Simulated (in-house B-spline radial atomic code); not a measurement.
**Bh¹⁰⁺: excited configurations**

How much energy does it take to promote electrons of Bh¹⁰⁺ to other shells? Each configuration is solved by itself and compared with the reference.

Program: in-house B-spline radial atomic code version 1. Level of theory: scalar-relativistic (spin-free one-electron X2C) revTPSS, spin-polarised, spherical fractional occupations, Fermi nucleus, basis-set limit. These are calculated values, not measurements, unless marked.

**1. What is computed**

| Quantity | Value |
| --- | --- |
| element | bohrium (Z = 107) |
| charge | +10 |
| electrons | 97 |
| configuration | [Rn] 5f11 |
| Hamiltonian | scalar-relativistic (X2C) |
| nucleus | Fermi, rms radius 5.973 fm |

Outer shells as boxes (Hund's rule):

[Rn] 5f11
```
[Rn] core
5f [↑↓][↑↓][↑↓][↑↓][↑ ][↑ ][↑ ]
```

Where spins are not typed, each open shell is filled with up spins first.

**2. Reference run**

The run's settings:

```ini
Z = 107
electrons = 97.0
configuration = [Rn] 5f11
hamiltonian = x2c
method = revtpss,revtpss
spin_polarised = True
nucleus = fermi
rms_radius = 5.973322202599964
mass_number = 270
atomic_mass = 270.133366
speed_of_light = 137.035999084
```

Results of the run (chosen fields of its result record, rounded):

```text
status: converged
scf [iteration, energy, orbital gradient]:
  - [1, -41531.3210661, 0.167]
  - [2, -41531.3268955, 0.00256]
  - [3, -41531.3269498, 0.000818]
  - [4, -41531.3269508, 0.000335]
  - [5, -41531.3269509, 5.04e-05]
  - [6, -41531.3269509, 1.79e-05]
  - [7, -41531.3269509, 1.14e-05]
  - [8, -41531.3269509, 2.68e-06]
  - [9, -41531.3269509, 1.12e-06]
  - [10, -41531.3269509, 6.32e-07]
energy [hartree]: {"total": -41531.3269509, "kinetic": 56581.5511156, "nuclear": -112001.419116, "coulomb": 14530.674984, "xc": -642.13393493}
orbitals [hartree, bohr; first row names the columns]:
  - ["name", "occ", "eps", "<r>", "<r^2>", "<1/r>", "r_max"]
  - ["1s up", 1.0, -6214.8532, 0.0096528, 0.00013996, 204.16, 0.0047929]
  - ["1s down", 1.0, -6214.8532, 0.0096528, 0.00013996, 204.16, 0.0047929]
  - ["2s up", 1.0, -1240.9828, 0.043611, 0.0023345, 50.414, 0.037196]
  - ["2s down", 1.0, -1240.982, 0.043611, 0.0023345, 50.414, 0.037196]
  - ["2p up", 3.0, -977.10487, 0.042978, 0.0022918, 30.692, 0.032719]
  - ["2p down", 3.0, -977.10382, 0.042977, 0.0022918, 30.692, 0.032719]
  - ["3s up", 1.0, -332.76621, 0.11563, 0.015489, 17.11, 0.10783]
  - ["3s down", 1.0, -332.74235, 0.11562, 0.015488, 17.111, 0.10782]
  - ["3p up", 3.0, -261.58879, 0.12295, 0.017687, 12.006, 0.11371]
  - ["3p down", 3.0, -261.56145, 0.12295, 0.017685, 12.007, 0.11371]
  - ["3d up", 5.0, -208.39546, 0.11447, 0.015313, 10.464, 0.094481]
  - ["3d down", 5.0, -208.37246, 0.11446, 0.015311, 10.464, 0.094475]
  - ["4s up", 1.0, -96.842028, 0.24864, 0.070022, 7.0887, 0.23922]
  - ["4s down", 1.0, -96.825973, 0.24866, 0.07003, 7.0874, 0.23924]
  - ["4p up", 3.0, -73.601737, 0.27338, 0.08507, 5.3711, 0.2617]
  - ["4p down", 3.0, -73.588863, 0.27337, 0.085063, 5.3707, 0.26172]
  - ["4d up", 5.0, -53.621454, 0.28457, 0.093148, 4.6879, 0.26611]
  - ["4d down", 5.0, -53.605764, 0.28454, 0.093119, 4.6879, 0.26613]
  - ["5s up", 1.0, -28.327136, 0.49667, 0.27602, 3.1811, 0.48023]
  - ["5s down", 1.0, -28.257346, 0.49625, 0.27558, 3.1856, 0.47996]
  - ["5p up", 3.0, -20.63581, 0.5637, 0.35664, 2.5018, 0.5396]
  - ["5p down", 3.0, -20.549971, 0.56325, 0.35612, 2.5049, 0.53918]
  - ["4f up", 7.0, -35.269044, 0.27212, 0.085563, 4.3121, 0.22514]
  - ["4f down", 7.0, -35.242666, 0.27209, 0.085529, 4.3121, 0.2252]
  - ["5d up", 5.0, -13.551615, 0.64189, 0.46637, 2.0949, 0.59872]
  - ["5d down", 5.0, -13.456406, 0.64172, 0.46629, 2.0965, 0.5981]
  - ["6s up", 1.0, -9.1453332, 1.0035, 1.1178, 1.4196, 0.95563]
  - ["6s down", 1.0, -9.0764413, 1.007, 1.1255, 1.4124, 0.95758]
  - ["6p up", 3.0, -6.9186081, 1.1818, 1.5504, 1.1256, 1.1176]
  - ["6p down", 3.0, -6.8721608, 1.1867, 1.563, 1.1189, 1.1208]
  - ["5f up", 7.0, -7.1768081, 0.77422, 0.69277, 1.6696, 0.67278]
  - ["5f down", 4.0, -7.0836479, 0.77649, 0.69759, 1.6663, 0.67244]
sum_r [bohr^k]: {"-1": 1128.109, "1": 39.70393, "2": 29.6649}
```

Wall time 0.49 s (1 thread, shared host).

Meta-GGA runs start from a PBE run whose iterations are not counted.

**3. [Xe] 4f14 5d10 5f11 6s2 6p5 7s1**

The settings differ from step 2 so:

```diff
@@ -2,3 +2,3 @@
 electrons = 97.0
-configuration = [Rn] 5f11
+configuration = [Xe] 4f14 5d10 5f11 6s2 6p5 7s1
 hamiltonian = x2c
```

Results of the run:

```text
status: converged
iterations: 10
energy [hartree]: {"total": -41528.6796983, "kinetic": 56579.9013622, "nuclear": -111975.059621, "coulomb": 14508.1860438, "xc": -641.707483251}
orbitals [hartree, bohr; first row names the columns]:
  - ["name", "occ", "eps", "<r>"]
  - ["1s up", 1.0, -6215.1189, 0.0096528]
  - ["1s down", 1.0, -6215.1123, 0.0096528]
  - ["2s up", 1.0, -1241.2376, 0.043611]
  - ["2s down", 1.0, -1241.2336, 0.043611]
  - ["2p up", 3.0, -977.36086, 0.042977]
  - ["2p down", 3.0, -977.35599, 0.042977]
  - ["3s up", 1.0, -333.01109, 0.11563]
  - ["3s down", 1.0, -332.98413, 0.11562]
  - ["3p up", 3.0, -261.83353, 0.12295]
  - ["3p down", 3.0, -261.8031, 0.12294]
  - ["3d up", 5.0, -208.6402, 0.11447]
  - ["3d down", 5.0, -208.61418, 0.11446]
  - ["4s up", 1.0, -97.082922, 0.24864]
  - ["4s down", 1.0, -97.063243, 0.24866]
  - ["4p up", 3.0, -73.842197, 0.27337]
  - ["4p down", 3.0, -73.82556, 0.27336]
  - ["4d up", 5.0, -53.861819, 0.28456]
  - ["4d down", 5.0, -53.841623, 0.28452]
  - ["5s up", 1.0, -28.56188, 0.49661]
  - ["5s down", 1.0, -28.484327, 0.49624]
  - ["5p up", 3.0, -20.868526, 0.56362]
  - ["5p down", 3.0, -20.776315, 0.5631]
  - ["4f up", 7.0, -35.509267, 0.27211]
  - ["4f down", 7.0, -35.478118, 0.27206]
  - ["5d up", 5.0, -13.782782, 0.6416]
  - ["5d down", 5.0, -13.677508, 0.64088]
  - ["5f up", 7.0, -7.4015318, 0.77191]
  - ["5f down", 4.0, -7.2855682, 0.77148]
  - ["6s up", 1.0, -9.3538357, 1.0002]
  - ["6s down", 1.0, -9.2372875, 1.0009]
  - ["6p up", 3.0, -7.1066429, 1.1764]
  - ["6p down", 2.0, -6.996681, 1.1775]
  - ["7s up", 1.0, -4.3589131, 1.8753]
sum_r [bohr^k]: {"-1": 1127.873, "1": 40.30557, "2": 31.79131}
energy_minus_base [hartree]: 2.64725265
```

It took 0.44 s on 1 thread, shared host.

energy_minus_base is the energy less that of the reference run.

Radial density 4πr²n(r) and radial functions P(r) = rR(r):

| r (bohr) | 4πr²n | 5f down | 6p down |
| --- | --- | --- | --- |
| 0.00139 | 113.5 | 0.0000 | 0.0136 |
| 0.00217 | 149.2 | 0.0000 | 0.0243 |
| 0.00338 | 178.0 | 0.0000 | 0.0433 |
| 0.00528 | 185.0 | 0.0000 | 0.0761 |
| 0.00824 | 162.6 | 0.0002 | 0.1279 |
| 0.0129 | 139.7 | 0.0011 | 0.1968 |
| 0.0201 | 171.5 | 0.0052 | 0.2517 |
| 0.0313 | 221.4 | 0.0214 | 0.2123 |
| 0.0489 | 184.0 | 0.0792 | -0.0144 |
| 0.0764 | 195.9 | 0.2395 | -0.3053 |
| 0.119 | 194.0 | 0.5307 | -0.1658 |
| 0.186 | 150.6 | 0.7197 | 0.3967 |
| 0.291 | 132.3 | 0.2471 | 0.1046 |
| 0.454 | 63.86 | -0.8109 | -0.6471 |
| 0.708 | 48.54 | -1.2633 | 0.2338 |
| 1.11 | 17.37 | -0.7366 | 1.1376 |
| 1.73 | 2.884 | -0.1756 | 0.5501 |
| 2.69 | 0.2397 | -0.0120 | 0.0582 |
| 4.20 | 0.001144 | -0.0001 | 0.0008 |
| 6.56 | 2.948e-08 | 0.0000 | 0.0000 |

Clear maxima of the radial density (full grid of the record): 0.0042, 0.031, 0.095, 0.23 bohr.

**4. Configuration [Rn] 5f10 7s1**

The settings differ from step 3 so:

```diff
@@ -2,3 +2,3 @@
 electrons = 97.0
-configuration = [Xe] 4f14 5d10 5f11 6s2 6p5 7s1
+configuration = [Rn] 5f10 7s1
 hamiltonian = x2c
```

Results of the run:

```text
status: converged
iterations: 10
energy [hartree]: {"total": -41528.3613176, "kinetic": 56581.9810978, "nuclear": -111955.086603, "coulomb": 14486.0226019, "xc": -641.278414671}
orbitals [hartree, bohr; first row names the columns]:
  - ["name", "occ", "eps", "<r>"]
  - ["1s up", 1.0, -6215.3137, 0.0096528]
  - ["1s down", 1.0, -6215.3106, 0.0096528]
  - ["2s up", 1.0, -1241.4752, 0.043612]
  - ["2s down", 1.0, -1241.4727, 0.043611]
  - ["2p up", 3.0, -977.5972, 0.042978]
  - ["2p down", 3.0, -977.59481, 0.042978]
  - ["3s up", 1.0, -333.28984, 0.11563]
  - ["3s down", 1.0, -333.25616, 0.11562]
  - ["3p up", 3.0, -262.1127, 0.12295]
  - ["3p down", 3.0, -262.07435, 0.12294]
  - ["3d up", 5.0, -208.91889, 0.11447]
  - ["3d down", 5.0, -208.88648, 0.11446]
  - ["4s up", 1.0, -97.348722, 0.24862]
  - ["4s down", 1.0, -97.325837, 0.24865]
  - ["4p up", 3.0, -74.10462, 0.27335]
  - ["4p down", 3.0, -74.085937, 0.27335]
  - ["4d up", 5.0, -54.124016, 0.28453]
  - ["4d down", 5.0, -54.101143, 0.28448]
  - ["5s up", 1.0, -28.811476, 0.49629]
  - ["5s down", 1.0, -28.713905, 0.49571]
  - ["5p up", 3.0, -21.105708, 0.56275]
  - ["5p down", 3.0, -20.98572, 0.56209]
  - ["4f up", 7.0, -35.778192, 0.27204]
  - ["4f down", 7.0, -35.740517, 0.27199]
  - ["5d up", 5.0, -13.999005, 0.63928]
  - ["5d down", 5.0, -13.864849, 0.63897]
  - ["6s up", 1.0, -9.458088, 0.9938]
  - ["6s down", 1.0, -9.3574648, 0.99748]
  - ["6p up", 3.0, -7.1747123, 1.168]
  - ["6p down", 3.0, -7.0978054, 1.1706]
  - ["5f up", 7.0, -7.580089, 0.76368]
  - ["5f down", 3.0, -7.4461851, 0.7659]
  - ["7s up", 1.0, -4.3811695, 1.8669]
sum_r [bohr^k]: {"-1": 1127.686, "1": 40.54374, "2": 32.2858}
energy_minus_base [hartree]: 2.96563328
```

Wall time 0.41 s (1 thread, shared host).

**5. Configuration [Xe] 4f14 5d10 5f11 6s2 6p5 7p1**

The settings differ from step 4 so:

```diff
@@ -2,3 +2,3 @@
 electrons = 97.0
-configuration = [Rn] 5f10 7s1
+configuration = [Xe] 4f14 5d10 5f11 6s2 6p5 7p1
 hamiltonian = x2c
```

Results of the run:

```text
status: converged
iterations: 10
energy [hartree]: {"total": -41527.8990922, "kinetic": 56577.6109183, "nuclear": -111966.100194, "coulomb": 14502.209847, "xc": -641.619663883}
orbitals [hartree, bohr; first row names the columns]:
  - ["name", "occ", "eps", "<r>"]
  - ["1s up", 1.0, -6215.185, 0.0096528]
  - ["1s down", 1.0, -6215.1803, 0.0096528]
  - ["2s up", 1.0, -1241.3005, 0.043611]
  - ["2s down", 1.0, -1241.2973, 0.043611]
  - ["2p up", 3.0, -977.42362, 0.042977]
  - ["2p down", 3.0, -977.41875, 0.042977]
  - ["3s up", 1.0, -333.07395, 0.11563]
  - ["3s down", 1.0, -333.04719, 0.11562]
  - ["3p up", 3.0, -261.89634, 0.12295]
  - ["3p down", 3.0, -261.86597, 0.12294]
  - ["3d up", 5.0, -208.70299, 0.11447]
  - ["3d down", 5.0, -208.67708, 0.11446]
  - ["4s up", 1.0, -97.145815, 0.24864]
  - ["4s down", 1.0, -97.126222, 0.24866]
  - ["4p up", 3.0, -73.904871, 0.27337]
  - ["4p down", 3.0, -73.88846, 0.27336]
  - ["4d up", 5.0, -53.924328, 0.28456]
  - ["4d down", 5.0, -53.904502, 0.28452]
  - ["5s up", 1.0, -28.623973, 0.49659]
  - ["5s down", 1.0, -28.546346, 0.49624]
  - ["5p up", 3.0, -20.929856, 0.56358]
  - ["5p down", 3.0, -20.838065, 0.56308]
  - ["4f up", 7.0, -35.571759, 0.2721]
  - ["4f down", 7.0, -35.540998, 0.27206]
  - ["5d up", 5.0, -13.843175, 0.64155]
  - ["5d down", 5.0, -13.738846, 0.64083]
  - ["5f up", 7.0, -7.460525, 0.77127]
  - ["5f down", 4.0, -7.3458006, 0.77112]
  - ["6s up", 1.0, -9.4117716, 0.9989]
  - ["6s down", 1.0, -9.295388, 1.0004]
  - ["6p up", 3.0, -7.1558935, 1.1725]
  - ["6p down", 2.0, -7.0515435, 1.176]
  - ["7p up", 1.0, -3.6147854, 2.1797]
sum_r [bohr^k]: {"-1": 1127.78, "1": 40.58666, "2": 33.09174}
energy_minus_base [hartree]: 3.42785873
```

It took 0.38 s on 1 thread, shared host.

**6. Configuration [Xe] 4f14 5d10 5f11 6s2 6p5 6f1**

The settings differ from step 5 so:

```diff
@@ -2,3 +2,3 @@
 electrons = 97.0
-configuration = [Xe] 4f14 5d10 5f11 6s2 6p5 7p1
+configuration = [Xe] 4f14 5d10 5f11 6s2 6p5 6f1
 hamiltonian = x2c
```

Results of the run:

```text
status: converged
iterations: 10
energy [hartree]: {"total": -41527.5466219, "kinetic": 56576.6372229, "nuclear": -111970.087116, "coulomb": 14507.5893238, "xc": -641.686052167}
orbitals [hartree, bohr; first row names the columns]:
  - ["name", "occ", "eps", "<r>"]
  - ["1s up", 1.0, -6215.1447, 0.0096528]
  - ["1s down", 1.0, -6215.1413, 0.0096528]
  - ["2s up", 1.0, -1241.2493, 0.043611]
  - ["2s down", 1.0, -1241.2467, 0.043611]
  - ["2p up", 3.0, -977.37249, 0.042977]
  - ["2p down", 3.0, -977.36858, 0.042977]
  - ["3s up", 1.0, -333.01441, 0.11563]
  - ["3s down", 1.0, -332.98703, 0.11562]
  - ["3p up", 3.0, -261.83689, 0.12295]
  - ["3p down", 3.0, -261.80573, 0.12294]
  - ["3d up", 5.0, -208.6433, 0.11447]
  - ["3d down", 5.0, -208.61682, 0.11446]
  - ["4s up", 1.0, -97.087258, 0.24864]
  - ["4s down", 1.0, -97.067754, 0.24866]
  - ["4p up", 3.0, -73.846636, 0.27337]
  - ["4p down", 3.0, -73.830447, 0.27337]
  - ["4d up", 5.0, -53.866108, 0.28456]
  - ["4d down", 5.0, -53.84646, 0.28452]
  - ["5s up", 1.0, -28.568865, 0.49663]
  - ["5s down", 1.0, -28.489619, 0.49627]
  - ["5p up", 3.0, -20.876214, 0.56361]
  - ["5p down", 3.0, -20.782497, 0.56315]
  - ["4f up", 7.0, -35.512875, 0.27211]
  - ["4f down", 7.0, -35.481758, 0.27207]
  - ["5d up", 5.0, -13.789916, 0.64157]
  - ["5d down", 5.0, -13.684675, 0.64095]
  - ["5f up", 7.0, -7.4082916, 0.77197]
  - ["5f down", 4.0, -7.2930722, 0.77146]
  - ["6s up", 1.0, -9.3600804, 1.0004]
  - ["6s down", 1.0, -9.2447941, 1.0007]
  - ["6p up", 3.0, -7.1144756, 1.1757]
  - ["6p down", 2.0, -7.0024284, 1.1771]
  - ["6f up", 1.0, -3.2196847, 1.9197]
sum_r [bohr^k]: {"-1": 1127.817, "1": 40.34745, "2": 32.02135}
energy_minus_base [hartree]: 3.78032904
```

Wall time 0.37 s (1 thread, shared host).

**7. [Xe] 4f14 5d9 5f12 6s2 6p6**

The settings differ from step 6 so:

```diff
@@ -2,3 +2,3 @@
 electrons = 97.0
-configuration = [Xe] 4f14 5d10 5f11 6s2 6p5 6f1
+configuration = [Xe] 4f14 5d9 5f12 6s2 6p6
 hamiltonian = x2c
```

Results of the run:

```text
status: converged
iterations: 9
energy [hartree]: {"total": -41524.9489435, "kinetic": 56574.6303859, "nuclear": -111977.77156, "coulomb": 14520.0417796, "xc": -641.849548777}
orbitals [hartree, bohr; first row names the columns]:
  - ["name", "occ", "eps", "<r>"]
  - ["1s up", 1.0, -6215.0786, 0.0096528]
  - ["1s down", 1.0, -6215.0785, 0.0096528]
  - ["2s up", 1.0, -1241.1981, 0.04361]
  - ["2s down", 1.0, -1241.1871, 0.04361]
  - ["2p up", 3.0, -977.32068, 0.042976]
  - ["2p down", 3.0, -977.30968, 0.042976]
  - ["3s up", 1.0, -332.90345, 0.11562]
  - ["3s down", 1.0, -332.88209, 0.11562]
  - ["3p up", 3.0, -261.72383, 0.12294]
  - ["3p down", 3.0, -261.69952, 0.12294]
  - ["3d up", 5.0, -208.53848, 0.11446]
  - ["3d down", 5.0, -208.51287, 0.11445]
  - ["4s up", 1.0, -96.969292, 0.24863]
  - ["4s down", 1.0, -96.94723, 0.24865]
  - ["4p up", 3.0, -73.727556, 0.27335]
  - ["4p down", 3.0, -73.709398, 0.27335]
  - ["4d up", 5.0, -53.747224, 0.28453]
  - ["4d down", 5.0, -53.725209, 0.28449]
  - ["5s up", 1.0, -28.425908, 0.49633]
  - ["5s down", 1.0, -28.338209, 0.4959]
  - ["5p up", 3.0, -20.722239, 0.56303]
  - ["5p down", 3.0, -20.619135, 0.56274]
  - ["4f up", 7.0, -35.388095, 0.27208]
  - ["4f down", 7.0, -35.358311, 0.27202]
  - ["5d up", 5.0, -13.623414, 0.64053]
  - ["5d down", 4.0, -13.517079, 0.64085]
  - ["5f up", 7.0, -7.2278832, 0.77063]
  - ["5f down", 5.0, -7.1338211, 0.7739]
  - ["6s up", 1.0, -9.1673448, 1.0015]
  - ["6s down", 1.0, -9.1092786, 1.005]
  - ["6p up", 3.0, -6.9317114, 1.1796]
  - ["6p down", 3.0, -6.8951812, 1.1839]
sum_r [bohr^k]: {"-1": 1127.889, "1": 39.76543, "2": 29.7566}
energy_minus_base [hartree]: 6.37800746
```

It took 0.36 s on 1 thread, shared host.

**8. Run with [Xe] 4f14 5d9 5f11 6s2 6p6 7f1**

The settings differ from step 7 so:

```diff
@@ -2,3 +2,3 @@
 electrons = 97.0
-configuration = [Xe] 4f14 5d9 5f12 6s2 6p6
+configuration = [Xe] 4f14 5d9 5f11 6s2 6p6 7f1
 hamiltonian = x2c
```

Results of the run:

```text
status: converged
iterations: 10
energy [hartree]: {"total": -41519.588025, "kinetic": 56570.6849996, "nuclear": -111905.506209, "coulomb": 14456.0252907, "xc": -640.79210674}
orbitals [hartree, bohr; first row names the columns]:
  - ["name", "occ", "eps", "<r>"]
  - ["1s up", 1.0, -6215.7615, 0.0096528]
  - ["1s down", 1.0, -6215.7615, 0.0096528]
  - ["2s up", 1.0, -1241.9012, 0.043611]
  - ["2s down", 1.0, -1241.8897, 0.04361]
  - ["2p up", 3.0, -978.02355, 0.042977]
  - ["2p down", 3.0, -978.01204, 0.042977]
  - ["3s up", 1.0, -333.63007, 0.11562]
  - ["3s down", 1.0, -333.59925, 0.11562]
  - ["3p up", 3.0, -262.45061, 0.12294]
  - ["3p down", 3.0, -262.41547, 0.12294]
  - ["3d up", 5.0, -209.26477, 0.11446]
  - ["3d down", 5.0, -209.22998, 0.11445]
  - ["4s up", 1.0, -97.678073, 0.24861]
  - ["4s down", 1.0, -97.649747, 0.24864]
  - ["4p up", 3.0, -74.432253, 0.27333]
  - ["4p down", 3.0, -74.40905, 0.27332]
  - ["4d up", 5.0, -54.451258, 0.28448]
  - ["4d down", 5.0, -54.422999, 0.28443]
  - ["5s up", 1.0, -29.110085, 0.49592]
  - ["5s down", 1.0, -28.994323, 0.49534]
  - ["5p up", 3.0, -21.391224, 0.56201]
  - ["5p down", 3.0, -21.254055, 0.56157]
  - ["4f up", 7.0, -36.098231, 0.27199]
  - ["4f down", 7.0, -36.057943, 0.27192]
  - ["5d up", 5.0, -14.268086, 0.63778]
  - ["5d down", 4.0, -14.124515, 0.63804]
  - ["5f up", 7.0, -7.8255823, 0.75926]
  - ["5f down", 4.0, -7.6940414, 0.76279]
  - ["6s up", 1.0, -9.6681244, 0.99029]
  - ["6s down", 1.0, -9.5830406, 0.99445]
  - ["6p up", 3.0, -7.3642751, 1.1593]
  - ["6p down", 3.0, -7.3061553, 1.1648]
  - ["7f up", 1.0, -2.1292711, 3.243]
sum_r [bohr^k]: {"-1": 1127.216, "1": 41.93605, "2": 40.18082}
energy_minus_base [hartree]: 11.738926
```

Run time: 0.39 s. Hardware: 1 thread, shared host.

**9. Energies above the reference**

| net move | configuration | 2|M_S|+1 | energy above the reference (eV) | largest <r> (bohr) |
| --- | --- | --- | --- | --- |
| 6p → 7s | [Xe] 4f14 5d10 5f11 6s2 6p5 7s1 | 6 | 72.035 | 1.88 |
| 5f → 7s | [Rn] 5f10 7s1 | 6 | 80.699 | 1.87 |
| 6p → 7p | [Xe] 4f14 5d10 5f11 6s2 6p5 7p1 | 6 | 93.277 | 2.18 |
| 6p → 6f | [Xe] 4f14 5d10 5f11 6s2 6p5 6f1 | 6 | 102.87 | 1.92 |
| 5d → 5f | [Xe] 4f14 5d9 5f12 6s2 6p6 | 4 | 173.55 | 1.18 |
| 5d → 7f | [Xe] 4f14 5d9 5f11 6s2 6p6 7f1 | 6 | 319.43 | 3.24 |

What this shows: The lowest of them is 6p → 7s at 72.035 eV and the highest 5d → 7f at 319.43 eV. 1 of them lies more than 60 % above minus the reference's highest level (187.00 eV), in the range where a state can decay by emitting an electron. The reference has 2|M_S|+1 = 4; 5 of the configurations differ from it in spin. These are spherical averages at the typed spins, not spectroscopic levels.
